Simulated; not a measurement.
# ZnNi3: one candidate structure, part 3 of 3

Aim: relax ZnNi3 from this start, A15 type (Pm-3n, No. 223), and see where it ends.

DFT r2SCAN, scalar-relativistic, plane waves, PAW. Earlier steps stand in the parts before.

## 4. Changed: dispersion d4, scf.algorithm density_mixing

input.yaml

```yaml
crystal:
  lattice:
    - [4.4800231145, 0.0, 0.0]
    - [0.0, 4.4800231145, 0.0]
    - [0.0, 0.0, 4.4800231145]
  atoms:
    - { symbol: Zn, position: [0.0, 0.0, 0.0] }
    - { symbol: Zn, position: [0.5, 0.5, 0.5] }
    - { symbol: Ni, position: [0.0, 0.5, 0.25], spin: 0.61 }
    - { symbol: Ni, position: [0.0, 0.5, 0.75], spin: 0.61 }
    - { symbol: Ni, position: [0.25, 0.0, 0.5], spin: 0.61 }
    - { symbol: Ni, position: [0.75, 0.0, 0.5], spin: 0.61 }
    - { symbol: Ni, position: [0.5, 0.75, 0.0], spin: 0.61 }
    - { symbol: Ni, position: [0.5, 0.25, 0.0], spin: 0.61 }
basis:
  ecutwfc: 500
kpoints:
  mp_grid: { grid: [8, 8, 8] }
hamiltonian:
  xc: r2scan
  dispersion: d4
scf:
  occupations: { method: gaussian, width: 0.1 }
  algorithm: density_mixing
output:
  forces: true
  eigenvalues: true
  stress: true
magnetization:
  spin_polarized: true
```

Command:

```
$ dft run input.yaml --threads 1 --pin off --max-ram 2560MiB --backend cpu --events-out ev --progress --plain --runs-dir out
```

Log:

```text
Warning: RAYON_NUM_THREADS=1 ignored (pool sized by the plan → 1); use --threads N
Engine: dft, x86_64-unknown-linux-gnu
Pseudopotentials: kind: paw
Pseudopotential: Zn, paw, valence charge 12, recommended cutoff 500 eV (meta_gga), Zn.paw
Pseudopotential: Ni, paw, valence charge 18, recommended cutoff 500 eV (meta_gga), Ni.paw
Functional definition: r2SCAN
  parameter k0 = 0.174
  parameter k1 = 0.065
  parameter a1 = 4.9479
  exchange = r2scan_x(k0 = k0, k1 = k1, a1 = a1)
  correlation = r2scan_c
Crystal: 8 atoms, lattice volume = 89.917 Å³
Basis set: ecut = 500 eV, 2301 PW (Γ), exchange–correlation on 144×144×144 points (64 copies of the dense FFT grid, shifted against one another)
Bands: 82, of which v1, the nominal top of the filled ones, is band 66 counted from 1 (65 counted from 0)
Symmetry: 48 space group operations
Space group: Pm-3n (ITA 223), of the structure as read, at distance tolerance 4.5e-5 Å
Magnetic group: BNS 223.104 (UNI 1606), of the structure as read, at distance tolerance 4.5e-5 Å
k-points: 35 of 512
Non-local potential: Zn, projectors of the file, l = 0: 2, l = 1: 2, l = 2: 3, l = 3: 1
Non-local potential: Ni, projectors of the file, l = 0: 3, l = 1: 2, l = 2: 3, l = 3: 1
PAW form: soft (Blöchl's): semilocal exchange-correlation on the pseudo side does not see the compensation charge
PAW frozen core: Zn, regenerated for the run's functional (the file was generated under x = pbe(κ = 0.804, μ = 0.2195149727645171), c = pbe(β = 0.06672455060314922))
PAW frozen core: Ni, regenerated for the run's functional (the file was generated under x = pbe(κ = 0.804, μ = 0.2195149727645171), c = pbe(β = 0.06672455060314922))
PAW one-centre angular grid: Zn, 590 points (default); XC on 261 of its mesh's 2673 points in the sphere
PAW one-centre angular grid: Ni, 590 points (default); XC on 160 Gauss nodes
Initial density: superposition of atomic densities (chi_scale 0.1, normalization cell)
Starting moments: Σ|m| = 3.66 μB on 6 of 8 sites
Initial wavefunctions: pseudopotential atomic-orbital guess
Functional: x = r2scan, c = r2scan; τ floored in thin density (d = 2e-4 eV/Å³)
iter 1 solved again at ethr=2.42e-3 eV; its pass at ethr=3.10e-3 eV (dr2=3.19e0 eV) is discarded
SCF iter   1: F=—  HF=-41716.772750 eV  |F-HF|=—  |Δ(HF+E_count)|=         —  Δρ=3.80e-2 (↑3.80e-2 ↓3.16e-2)  dr2=3.75e0  dr2_τ=3.19e-2  dr2_m=1.80e-1  M=3.509 μB ∫|m|=3.903 μB  β_m=1.00  ethr=2.42e-3  ⟨swp⟩=4.0  Hψ=32715  notcnv=0
Mixer restart at iter 1: flushing history
preconditioner: auto → Kerker (q_TF=auto, 2.909 Å⁻¹)  [metal: Δε(μ)=0.003 eV  Ē_g=9.471 eV  σ=0.100 eV  W_gap=0.01  n_scr=32 (ndim 8)  ℏωp=35.9 eV  f_vac=0.000  D(μ)=13.57/eV (n_scr^D=202)]
spin=Collinear: Kerker preconditioning applied to the charge; magnetization (m = ρ↑ − ρ↓) channel mixes plain (no charge-response kernel on spin).
SCF iter   2: F=—  HF=-41717.815860 eV  |F-HF|=—  |Δ(HF+E_count)|=    1.04e0  Δρ=1.76e-2 (↑1.76e-2 ↓1.71e-2)  dr2=1.60e0  dr2_τ=4.95e-3  dr2_m=3.72e-3  M=3.426 μB ∫|m|=4.011 μB  β_m=1.00  ethr=2.42e-3  ⟨swp⟩=4.2  Hψ=12102  notcnv=0  defer=205  κ⁻¹=1.0e0(r=1)
SCF iter   3: F=—  HF=-41721.835329 eV  |F-HF|=—  |Δ(HF+E_count)|=    4.02e0  Δρ=2.77e-2 (↑1.85e-2 ↓2.77e-2)  dr2=2.03e0  dr2_τ=1.06e-3  dr2_m=2.42e-2  M=3.110 μB ∫|m|=3.881 μB  β_m=1.00  ethr=1.21e-3  ⟨swp⟩=2.8  Hψ=7363  notcnv=0  defer=551  κ⁻¹=3.0e-1(r=2)
SCF iter   4: F=—  HF=-41720.329064 eV  |F-HF|=—  |Δ(HF+E_count)|=    1.51e0  Δρ=3.18e-2 (↑2.13e-2 ↓3.18e-2)  dr2=2.54e0  dr2_τ=2.15e-3  dr2_m=3.23e-2  M=3.220 μB ∫|m|=3.953 μB  β_m=1.00  ethr=1.21e-3  ⟨swp⟩=2.4  Hψ=6328  notcnv=0  defer=558  κ⁻¹=1.3e-2(r=3)
SCF iter   5: F=—  HF=-41723.626719 eV  |F-HF|=—  |Δ(HF+E_count)|=    3.30e0  Δρ=8.48e-3 (↑8.48e-3 ↓8.04e-3)  dr2=1.89e-1  dr2_τ=5.20e-4  dr2_m=1.65e-3  M=2.638 μB ∫|m|=3.437 μB  β_m=1.00  ethr=1.21e-3  ⟨swp⟩=3.5  Hψ=12080  notcnv=0  defer=573  κ⁻¹=4.9e-4(r=4)
SCF iter   6: F=—  HF=-41723.697228 eV  |F-HF|=—  |Δ(HF+E_count)|=         —  Δρ=1.34e-2 (↑1.34e-2 ↓4.88e-3)  dr2=5.96e-2  dr2_τ=3.18e-4  dr2_m=4.26e-2  M=2.286 μB ∫|m|=2.950 μB  β_m=1.00  ethr=1.43e-4  ⟨swp⟩=2.8  Hψ=11498  notcnv=0  defer=615
Mixer restart at iter 6: flushing history
SCF iter   7: F=—  HF=-41723.750895 eV  |F-HF|=—  |Δ(HF+E_count)|=   5.37e-2  Δρ=6.16e-3 (↑6.16e-3 ↓4.97e-3)  dr2=4.05e-2  dr2_τ=2.26e-4  dr2_m=4.39e-4  M=2.267 μB ∫|m|=2.920 μB  β_m=1.00  ethr=4.52e-5  ⟨swp⟩=2.5  Hψ=10408  notcnv=0  defer=615  κ⁻¹=1.0e0(r=1)
SCF iter   8: F=—  HF=-41723.853214 eV  |F-HF|=—  |Δ(HF+E_count)|=   1.02e-1  Δρ=4.52e-3 (↑4.52e-3 ↓4.29e-3)  dr2=2.99e-2  dr2_τ=1.35e-4  dr2_m=2.43e-5  M=2.267 μB ∫|m|=2.899 μB  β_m=1.00  ethr=3.07e-5  ⟨swp⟩=2.2  Hψ=9353  notcnv=0  defer=615  κ⁻¹=4.7e-2(r=2)
SCF iter   9: F=—  HF=-41723.939686 eV  |F-HF|=—  |Δ(HF+E_count)|=   8.65e-2  Δρ=1.96e-3 (↑1.96e-3 ↓1.72e-3)  dr2=9.83e-3  dr2_τ=6.98e-5  dr2_m=1.81e-5  M=2.268 μB ∫|m|=2.857 μB  β_m=1.00  ethr=2.26e-5  ⟨swp⟩=2.1  Hψ=10654  notcnv=0  defer=615  κ⁻¹=1.3e-2(r=3)
SCF iter  10: F=—  HF=-41723.937294 eV  |F-HF|=—  |Δ(HF+E_count)|=   2.39e-3  Δρ=7.63e-4 (↑7.63e-4 ↓7.56e-4)  dr2=1.57e-3  dr2_τ=3.79e-6  dr2_m=4.31e-6  M=2.262 μB ∫|m|=2.846 μB  β_m=1.00  ethr=7.45e-6  ⟨swp⟩=2.3  Hψ=8809  notcnv=0  defer=615  κ⁻¹=1.6e-3(r=4)
SCF iter  11: F=—  HF=-41723.937938 eV  |F-HF|=—  |Δ(HF+E_count)|=   6.43e-4  Δρ=5.64e-4 (↑2.03e-4 ↓5.64e-4)  dr2=2.19e-4  dr2_τ=5.80e-7  dr2_m=4.09e-5  M=2.247 μB ∫|m|=2.831 μB  β_m=1.00  ethr=1.19e-6  ⟨swp⟩=2.0  Hψ=8964  notcnv=0  defer=614  κ⁻¹=1.3e-3(r=5)
SCF iter  12: F=—  HF=-41723.937954 eV  |F-HF|=—  |Δ(HF+E_count)|=   1.62e-5  Δρ=3.73e-4 (↑1.59e-4 ↓3.73e-4)  dr2=7.30e-5  dr2_τ=3.42e-7  dr2_m=2.16e-5  M=2.244 μB ∫|m|=2.828 μB  β_m=1.00  ethr=1.66e-7  ⟨swp⟩=1.7  Hψ=6118  notcnv=0  defer=614  κ⁻¹=2.7e-5(r=6)
SCF iter  13: F=—  HF=-41723.938462 eV  |F-HF|=—  |Δ(HF+E_count)|=   5.08e-4  Δρ=3.07e-4 (↑1.38e-4 ↓3.07e-4)  dr2=2.30e-5  dr2_τ=1.78e-7  dr2_m=3.21e-5  M=2.220 μB ∫|m|=2.799 μB  β_m=1.00  ethr=5.53e-8  ⟨swp⟩=2.4  Hψ=10479  notcnv=0  defer=614  κ⁻¹=1.0e-5(r=7)
SCF iter  14: F=—  HF=-41723.938475 eV  |F-HF|=—  |Δ(HF+E_count)|=   1.30e-5  Δρ=2.05e-4 (↑1.37e-4 ↓2.05e-4)  dr2=1.00e-5  dr2_τ=1.07e-7  dr2_m=1.62e-5  M=2.215 μB ∫|m|=2.792 μB  β_m=1.00  ethr=1.74e-8  ⟨swp⟩=1.8  Hψ=7298  notcnv=0  defer=614  κ⁻¹=5.0e-6(r=8)
SCF iter  15: F=—  HF=-41723.938498 eV  |F-HF|=—  |Δ(HF+E_count)|=   2.33e-5  Δρ=1.31e-4 (↑1.10e-4 ↓1.31e-4)  dr2=5.83e-6  dr2_τ=5.73e-8  dr2_m=6.56e-6  M=2.208 μB ∫|m|=2.783 μB  β_m=1.00  ethr=7.61e-9  ⟨swp⟩=2.1  Hψ=9179  notcnv=0  defer=614  κ⁻¹=5.5e-6(r=8)
SCF iter  16: F=—  HF=-41723.938536 eV  |F-HF|=—  |Δ(HF+E_count)|=   3.72e-5  Δρ=1.18e-4 (↑2.59e-5 ↓1.18e-4)  dr2=7.23e-6  dr2_τ=2.09e-8  dr2_m=2.73e-6  M=2.194 μB ∫|m|=2.766 μB  β_m=1.00  ethr=4.41e-9  ⟨swp⟩=2.2  Hψ=10473  notcnv=0  defer=614  κ⁻¹=2.6e-6(r=8)
SCF iter  17: F=—  HF=-41723.938544 eV  |F-HF|=—  |Δ(HF+E_count)|=   8.36e-6  Δρ=6.94e-5 (↑1.85e-5 ↓6.94e-5)  dr2=2.21e-6  dr2_τ=6.60e-9  dr2_m=9.64e-7  M=2.188 μB ∫|m|=2.760 μB  β_m=1.00  ethr=4.41e-9  ⟨swp⟩=2.1  Hψ=8307  notcnv=0  defer=614  κ⁻¹=2.8e-6(r=8)
SCF iter  18: F=—  HF=-41723.938552 eV  |F-HF|=—  |Δ(HF+E_count)|=   7.90e-6  Δρ=4.32e-5 (↑8.78e-6 ↓4.32e-5)  dr2=8.68e-7  dr2_τ=2.48e-9  dr2_m=3.84e-7  M=2.182 μB ∫|m|=2.753 μB  β_m=1.00  ethr=1.67e-9  ⟨swp⟩=2.0  Hψ=10182  notcnv=0  defer=614  κ⁻¹=1.7e-6(r=8)
SCF iter  19: F=—  HF=-41723.938554 eV  |F-HF|=—  |Δ(HF+E_count)|=   2.31e-6  Δρ=1.17e-5 (↑7.17e-6 ↓1.17e-5)  dr2=1.11e-7  dr2_τ=4.04e-10  dr2_m=1.52e-8  M=2.177 μB ∫|m|=2.748 μB  β_m=1.00  ethr=6.58e-10  ⟨swp⟩=2.1  Hψ=10353  notcnv=0  defer=614  κ⁻¹=1.1e-4(r=8)
SCF iter  20: F=—  HF=-41723.938554 eV  |F-HF|=—  |Δ(HF+E_count)|=   3.30e-7  Δρ=8.47e-6 (↑8.47e-6 ↓5.17e-6)  dr2=3.75e-8  dr2_τ=1.93e-10  dr2_m=1.60e-8  M=2.177 μB ∫|m|=2.747 μB  β_m=1.00  ethr=8.39e-11  ⟨swp⟩=2.0  Hψ=10370  notcnv=0  defer=614  κ⁻¹=1.4e-4(r=8)
SCF iter  21: F=—  HF=-41723.938555 eV  |F-HF|=—  |Δ(HF+E_count)|=   1.13e-7  Δρ=4.68e-6 (↑4.68e-6 ↓3.71e-6)  dr2=2.76e-8  dr2_τ=1.56e-10  dr2_m=4.50e-10  M=2.176 μB ∫|m|=2.745 μB  β_m=1.00  ethr=2.84e-11  ⟨swp⟩=2.1  Hψ=10348  notcnv=0  defer=614  κ⁻¹=6.7e-5(r=8)
SCF iter  22: F=—  HF=-41723.938555 eV  |F-HF|=—  |Δ(HF+E_count)|=   9.58e-8  Δρ=3.18e-6 (↑2.26e-6 ↓3.18e-6)  dr2=3.95e-9  dr2_τ=4.94e-11  dr2_m=4.50e-9  M=2.176 μB ∫|m|=2.746 μB  β_m=1.00  ethr=2.09e-11  ⟨swp⟩=2.2  Hψ=10096  notcnv=0  defer=614  κ⁻¹=3.5e-5(r=8)
SCF iter  23: F=-41723.938555 eV  HF=-41723.938555 eV  |F-HF|=4.37e-11  |Δ(HF+E_count)|=   8.36e-8  Δρ=1.44e-6 (↑1.16e-6 ↓1.44e-6)  dr2=2.93e-9  dr2_τ=8.78e-12  dr2_m=3.91e-11  M=2.175 μB ∫|m|=2.745 μB  ethr=2.99e-12  ⟨swp⟩=8.8  Hψ=34973  notcnv=0
SCF 1 converged in 23 iterations: F = -41723.938555 eV  dr2 = 2.93e-9
this state was not tested for a lower state beside it, because the mixer in use, unlike msr1, does not test its closes by its own steps (another_mixer; see scf.mixing.algorithm and scf.lower_state_search)
SCF converged after 23 iterations
Magnetization: 2.1749 μB (67.0874 up, 64.9126 down)
Absolute magnetization: 2.7466 μB (∫|ρ↑−ρ↓|, with the PAW one-centre terms)
Spin contamination: 0.0789 ħ² per cell (⟨S²⟩ above its minimum at these occupations)
Per-site moments (μB) at R_I (Å): [(-0.019914758495141963, 1.0330687356817083), (-0.01991475849514179, 1.0330687356817083), (0.40621467981383724, 0.9240047673656249), (0.40621467981383746, 0.9240047673656249), (0.40621467981383685, 0.9240047673656249), (0.4062146798138369, 0.9240047673656249), (0.40621467981383774, 0.9240047673656249), (0.4062146798138378, 0.9240047673656249)]
Free energy (F): -41723.938555 eV
Harris-Foulkes:  -41723.938555 eV  (|F-HF|=4.37e-11)
Internal energy: -41723.891317 eV  (E = F + TS)
E sigma→0 (E₀):  -41723.914936 eV
Entropy (-TS):   -0.047237 eV (-5.905 meV/atom)
Fermi energy:    16.690257 eV
--- Per-component energies (eV) ---
  E_band       = -1734.854910
  E_kinetic    = 1965.734951
  E_local      = -24269.050580  (includes V_loc(G=0)·N_el)
  E_nonlocal   = 5091.726866
  E_hartree    = 10218.144645
  E_xc         = -722.360169
  E_vxc        = -811.612660  (∫ρ·V_xc dr)
  E_paw        = -13576.229544  (= ΣΔE_a)
  E_vpaw       = -4206.207744  (= ΣTr[D̂ρ^β])
  E_aug_tail   = 0.001364  (compensation charges beyond the density's cutoff)
  E_vtau       = 58.271981  (kinetic-family band-sum trace: ∫τ·v_τ [+ j·A + Jᵃ·Aᵃ] dr)
  E_ewald      = -20428.480994
  E_disp       = -1.212208  (pairwise vdW)
  E_core_change = -2.165649  (= ΣΔE_core)
  E_smearing   = -0.047237  (= −TS)
  E_closure    = 0.000000  (closes the sum)
  Σ components = -41723.938555   (vs F -41723.938555, Δ=0.00e0)
--- Forces (eV/Å), atoms counted from 1 ---
  atom   1  Zn     0.00000000     0.00000000     0.00000000
  atom   2  Zn     0.00000000    -0.00000000     0.00000000
  atom   3  Ni    -0.00000000     0.00000000    -0.00000000
  atom   4  Ni     0.00000000     0.00000000    -0.00000000
  atom   5  Ni     0.00000000     0.00000000     0.00000000
  atom   6  Ni     0.00000000     0.00000000    -0.00000000
  atom   7  Ni    -0.00000000     0.00000000     0.00000000
  atom   8  Ni     0.00000000     0.00000000    -0.00000000
  max |Σ_I F_I| component: 3.47e-17 eV/Å
--- Stress (GPa, compression-positive) ---
       -1.797958       0.000000       0.000000
        0.000000      -1.797958       0.000000
        0.000000       0.000000      -1.797958
  P = ⅓ Tr σ = -1.7980 GPa (-17.980 kbar)
--- Band table (eV; the first three rows and the last of 70) ---
  k-point 0 ↑: bands = ["-90.2618", "-90.2531", "-90.2531", "-90.2129", "-90.2129", "-90.2129", "-49.4040", "-49.4040", "-49.3828", "-49.1775", "-49.1775", "-49.1775", "-49.1273", "-49.1273", "-49.1273", "-49.1232", "-49.1232", "-49.1232", "-49.1088", "-49.1088", "-49.1088", "-49.0467", "-49.0467", "-49.0467", "6.6118", "9.0772", "9.0772", "9.2851", "9.2851", "9.2851", "9.3381", "9.3381", "9.5215", "9.5215", "9.5215", "11.3504", "12.6938", "12.6938", "12.8271", "12.8271", "12.8271", "12.9938", "13.3275", "13.3275", "13.3275", "13.6373", "13.6373", "13.6373", "13.7601", "14.3679", "14.3679", "14.3679", "14.5313", "14.5313", "15.5244", "15.5244", "15.5244", "15.6322", "15.6322", "16.0545", "16.0545", "16.0545", "16.0552", "16.0552", "16.0552", "17.5110", "17.5110", "17.5110", "18.0811", "18.0811", "18.6943", "23.6266", "23.6266", "23.6266", "24.6704", "24.6704", "24.9751", "24.9751", "24.9751", "25.4276", "26.9858", "26.9858"]
  k-point 1 ↑: bands = ["-90.2611", "-90.2533", "-90.2519", "-90.2145", "-90.2129", "-90.2129", "-49.4036", "-49.3976", "-49.3768", "-49.1770", "-49.1770", "-49.1755", "-49.1300", "-49.1300", "-49.1292", "-49.1226", "-49.1201", "-49.1201", "-49.1096", "-49.1096", "-49.1093", "-49.0601", "-49.0467", "-49.0467", "6.7405", "9.0746", "9.0961", "9.2830", "9.2830", "9.2925", "9.3340", "9.3356", "9.5021", "9.5021", "9.5106", "11.1890", "12.4953", "12.6840", "12.8579", "12.8579", "13.0084", "13.0184", "13.3399", "13.3453", "13.3453", "13.4963", "13.6211", "13.6211", "13.7930", "14.3606", "14.4559", "14.4559", "14.5723", "14.5835", "15.5174", "15.5219", "15.5219", "15.5956", "15.6084", "16.0333", "16.0333", "16.0463", "16.0463", "16.0665", "16.0727", "16.7499", "17.5251", "17.5251", "18.0450", "18.4208", "19.5122", "22.6927", "22.7694", "22.7694", "23.9177", "25.0875", "25.1029", "25.4583", "25.4583", "26.3979", "27.6615", "27.6615"]
  k-point 2 ↑: bands = ["-90.2595", "-90.2540", "-90.2482", "-90.2191", "-90.2129", "-90.2129", "-49.4024", "-49.3942", "-49.3445", "-49.1759", "-49.1759", "-49.1697", "-49.1347", "-49.1329", "-49.1329", "-49.1210", "-49.1168", "-49.1168", "-49.1112", "-49.1112", "-49.1109", "-49.0982", "-49.0468", "-49.0468", "7.1200", "9.0614", "9.1439", "9.2789", "9.2789", "9.3142", "9.3245", "9.3248", "9.4561", "9.4561", "9.4804", "10.6221", "12.2272", "12.5384", "12.9295", "12.9295", "13.2237", "13.3037", "13.3037", "13.3356", "13.3665", "13.4173", "13.7392", "13.7392", "13.8846", "14.3313", "14.5675", "14.5675", "14.6231", "14.6390", "15.4662", "15.5198", "15.5281", "15.5281", "15.5513", "16.0227", "16.0227", "16.0249", "16.0338", "16.0338", "16.0927", "16.1046", "17.5468", "17.5468", "17.9645", "18.3708", "20.9708", "21.5839", "21.5839", "21.7106", "23.2861", "25.4753", "25.4787", "25.9134", "25.9134", "28.3532", "28.9386", "28.9386"]
  k-point 34 ↓: bands = ["-89.5787", "-89.5787", "-89.5787", "-89.5787", "-89.5787", "-89.5787", "-48.5733", "-48.5733", "-48.5733", "-48.5733", "-48.5733", "-48.5733", "-48.5247", "-48.5247", "-48.4910", "-48.4910", "-48.4910", "-48.4910", "-48.4910", "-48.4910", "-48.4793", "-48.4793", "-48.4793", "-48.4793", "9.1740", "9.1740", "9.1740", "9.1740", "9.1740", "9.1740", "9.3219", "9.3219", "9.3219", "9.3219", "10.8638", "10.8638", "12.5257", "12.5257", "12.5257", "12.5257", "12.5257", "12.5257", "14.3914", "14.3914", "14.3914", "14.3914", "14.3914", "14.3914", "15.0892", "15.0892", "15.0892", "15.0892", "15.0892", "15.0892", "15.1913", "15.1913", "15.1913", "15.1913", "16.0827", "16.0827", "16.0827", "16.0827", "16.0827", "16.0827", "17.0549", "17.0549", "17.0549", "17.0549", "17.0549", "17.0549", "17.1336", "17.1336", "29.8018", "29.8018", "29.8018", "29.8018", "29.8018", "29.8018", "30.2052", "30.2052", "30.2052", "30.2052"]
```

Run time: 2.1 min. Hardware: 1 thread of AMD EPYC 7B13 (Zen 3), shared host; peak memory 0.95 GiB.

| run | ending | energy change | pressure (GPa) | gap (eV) | abs. moment (μB) | force (eV/Å) | cycles | time |
| --- | --- | --- | --- | --- | --- | --- | --- | --- |
| step 3 | converged | 0 | 0.0 | 0.00 | 2.75 | 0.00 | - | 6 min |
| variant | converged | -151.5 meV/atom (offset of the dispersion model) | -1.8 | 0.00 | 2.75 | 0.00 | 23 | 2.1 min |

Changing the dispersion term and solver moves the energy by -151.5 meV/atom, and the pressure goes from 0.0 to -1.8 GPa. The dispersion term adds attraction between atoms and pulls the pressure down.

## 5. Results

This closing draws on all 3 parts. Changes of volume or cell count from the first structure of part 1.

Formation energies count from the elements, computed with the same settings in runs not shown here.

```
                          quantity                                                                      value
                              cell  a = 4.480 Å, b = 4.480 Å, c = 4.480 Å, α = 90.00°, β = 90.00°, γ = 90.00°
                       space group                                                            Pm-3n (No. 223)
                            volume                                                              11.24 Å³/atom
                   gap on the mesh                                                               none (metal)
formation energy from the elements                                                             +0.047 eV/atom
                    largest moment                                                                    0.41 μB
```

In words: The space group stayed Pm-3n, and from the first guess the volume went from 11.25 to 11.24 Å³/atom. The formation energy of +0.05 eV/atom is positive, so the elements lie lower than this structure; another structure of the compound can lie lower. Other magnetic orders or occupations could lie lower; they were not searched in full. The small moment in this metal comes from r2SCAN alone, which enlarges such moments; no other functional was run here.
